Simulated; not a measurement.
**BiIr (zincblende type): a single-point run**

The task is a single-point run on BiIr (zincblende type). The structure is shown as the input types it.

Computed with an electronic-structure code (DFT, PBEsol, all-electron PAW with datasets made for the crystal, scalar-relativistic, unless a step's input says otherwise).

1 further run of the same task is left out (for a known fault of the program). Runs told in other sessions of the task aren't counted.

**1. The structure to begin with**

Symmetry: F-43m, No. 216, cubic system. Conventional cell: a = 5.318 Å, b = 5.318 Å, c = 5.318 Å, α = 90.00°, β = 90.00°, γ = 90.00°. Ir (site symmetry -43m) has 4 Bi at 2.30 Å in its first shell of neighbours. Around Bi (site symmetry -43m) lie 4 Ir at 2.30 Å.

As a file:

```cif
data_structure
_symmetry_space_group_name_H-M 'F-43m'
_symmetry_Int_Tables_number 216
_cell_length_a 5.3183
_cell_length_b 5.3183
_cell_length_c 5.3183
_cell_angle_alpha 90.000
_cell_angle_beta 90.000
_cell_angle_gamma 90.000
_cell_volume 150.42
loop_
_atom_site_label
_atom_site_type_symbol
_atom_site_symmetry_multiplicity
_atom_site_Wyckoff_symbol
_atom_site_fract_x
_atom_site_fract_y
_atom_site_fract_z
_atom_site_occupancy
Ir1 Ir 4 a 0.00000 0.00000 0.00000 1
Bi1 Bi 4 d 0.25000 0.25000 0.75000 1
```

**2. Input and run**

Input file input.yaml:

```yaml
crystal:
  lattice:
    - [0.0, 2.6591484942, 2.6591484942]
    - [2.6591484942, 0.0, 2.6591484942]
    - [2.6591484942, 2.6591484942, 0.0]
  atoms:
    - { symbol: Ir, position: [0.0, 0.0, 0.0] }
    - { symbol: Bi, position: [0.25, 0.25, 0.25] }
kpoints:
  mp_grid: { grid: [12, 12, 12] }
scf:
  occupations: { method: fermi_dirac, width: 0.1 }
  conv_thr: 0.3
  max_iter: 60
hamiltonian:
  xc: pbesol
  pseudopotentials: { kind: all_electron, datasets: crystal }
output:
  forces: true
  stress: true
  eigenvalues: true
```

Started as:

```
$ dft run input.yaml --threads 1 --pin off --max-ram 2048MiB --backend cpu --events-out ev --progress --plain --runs-dir out
```

The program printed:

```text
Error: YAML parse error: error: line 13 column 3: unknown field `conv_thr`, expected one of max_iter, algorithm, n_extra_bands, self_checks, convergence, lower_state_search, omitted_lower_state_checks, lower_solution_reach, mixing, occupations, eigensolver, initial_density, exx
  --> <input>:13:3
   |
11 | scf:
12 |   occupations: { method: fermi_dirac, width: 0.1 }
13 |   conv_thr: 0.3
   |   ^ unknown field `conv_thr`, expected one of max_iter, algorithm, n_extra_bands, self_checks, convergence, lower_state_search, omitted_lower_state_checks, lower_solution_reach, mixing, occupations, eigensolver, initial_density, exx
14 |   max_iter: 60
15 | hamiltonian:
   |
```

Run time: 0.02 s. Hardware: 1 thread of Arm Neoverse V2, shared host; peak memory 0.021 GiB.

**3. Diagnosis**

Nothing was computed: the input was turned down at the start. The line that matters: «line 13 column 3: unknown field `conv_thr`, expected one of max_iter, algorithm, n_extra_bands, self_checks, convergence, ...»

In the input, scf.conv_thr is 0.3. A setting was typed under another program's name, or in the wrong section.

Remedy: delete scf.conv_thr.

**4. Again, with the input mended**

Other changes include scf.max_iter.

input.yaml: that of step 2 with these lines changed.

```diff
@@ -12,4 +12,2 @@
   occupations: { method: fermi_dirac, width: 0.1 }
-  conv_thr: 0.3
-  max_iter: 60
 hamiltonian:
```

Started as:

```
$ dft run input.yaml --threads 1 --pin off --max-ram 2048MiB --backend cpu --events-out ev --progress --plain --runs-dir out
```

The main lines of its log:

```text
[...]
Basis set: ecut = 400 eV, 701 PW (Γ), exchange–correlation on 50×50×50 points (8 copies of the dense FFT grid, shifted against one another)
[...]
k-points: 72 of 1728 (time reversal used)
[...]
SCF iter   1: F=—  HF=-1070436.079736 eV  |F-HF|=—  |Δ(HF+E_count)|=         —  Δρ=3.84e-2  dr2=3.52e-1  ethr=7.74e-4  ⟨swp⟩=3.6  Hψ=9246  notcnv=0
preconditioner: auto → Kerker (q_TF=auto, 2.757 Å⁻¹)  [metal: Δε(μ)=0.012 eV  Ē_g=17.845 eV  σ=0.100 eV  W_gap=0.03  n_scr=14 (ndim 8)  ℏωp=29.7 eV  f_vac=0.000  D(μ)=0.92/eV (n_scr^D=8)]
SCF iter   2: F=—  HF=-1070436.019804 eV  |F-HF|=—  |Δ(HF+E_count)|=   5.99e-2  Δρ=2.38e-2  dr2=1.56e-1  ethr=7.74e-4  ⟨swp⟩=2.0  Hψ=3228  notcnv=0
[...]
SCF iter   9: F=—  HF=-1070435.971469 eV  |F-HF|=—  |Δ(HF+E_count)|=   3.03e-8  Δρ=2.45e-5  dr2=1.99e-7  ethr=3.06e-9  ⟨swp⟩=3.0  Hψ=3385  notcnv=0
SCF iter  10: F=-1070435.971469 eV  HF=-1070435.971469 eV  |F-HF|=1.35e-8  |Δ(HF+E_count)|=   8.85e-9  Δρ=9.79e-6  dr2=3.80e-8  ethr=4.97e-10  ⟨swp⟩=3.0  Hψ=3460  notcnv=0
[...]
SCF converged after 10 iterations
Free energy (F): -1070435.971466 eV
[...]
E sigma→0 (E₀):  -1070435.956903 eV
[...]
Fermi energy:    25.316266 eV
[...]
  P = ⅓ Tr σ = 96.4723 GPa (964.723 kbar)
[...]
```

Wall time 48 s (1 thread of Arm Neoverse V2, shared host); peak memory 1.2 GiB.

**5. Summary of results**

| quantity | value |
| --- | --- |
| first try | refused |
| cause | a key that the program doesn't have there |
| second try | converged, 10 SCF cycles |
| total energy | -1070435.9715 eV |
| pressure | 96.47 GPa |
| gap on the mesh | none (metal on this mesh) |
| largest force | 0.000 eV/Å |

**Reading.** With the input mended the run converges in 10 SCF cycles. The structure is not at rest: the sound run finds 96 GPa, so these are no properties of the relaxed crystal. 
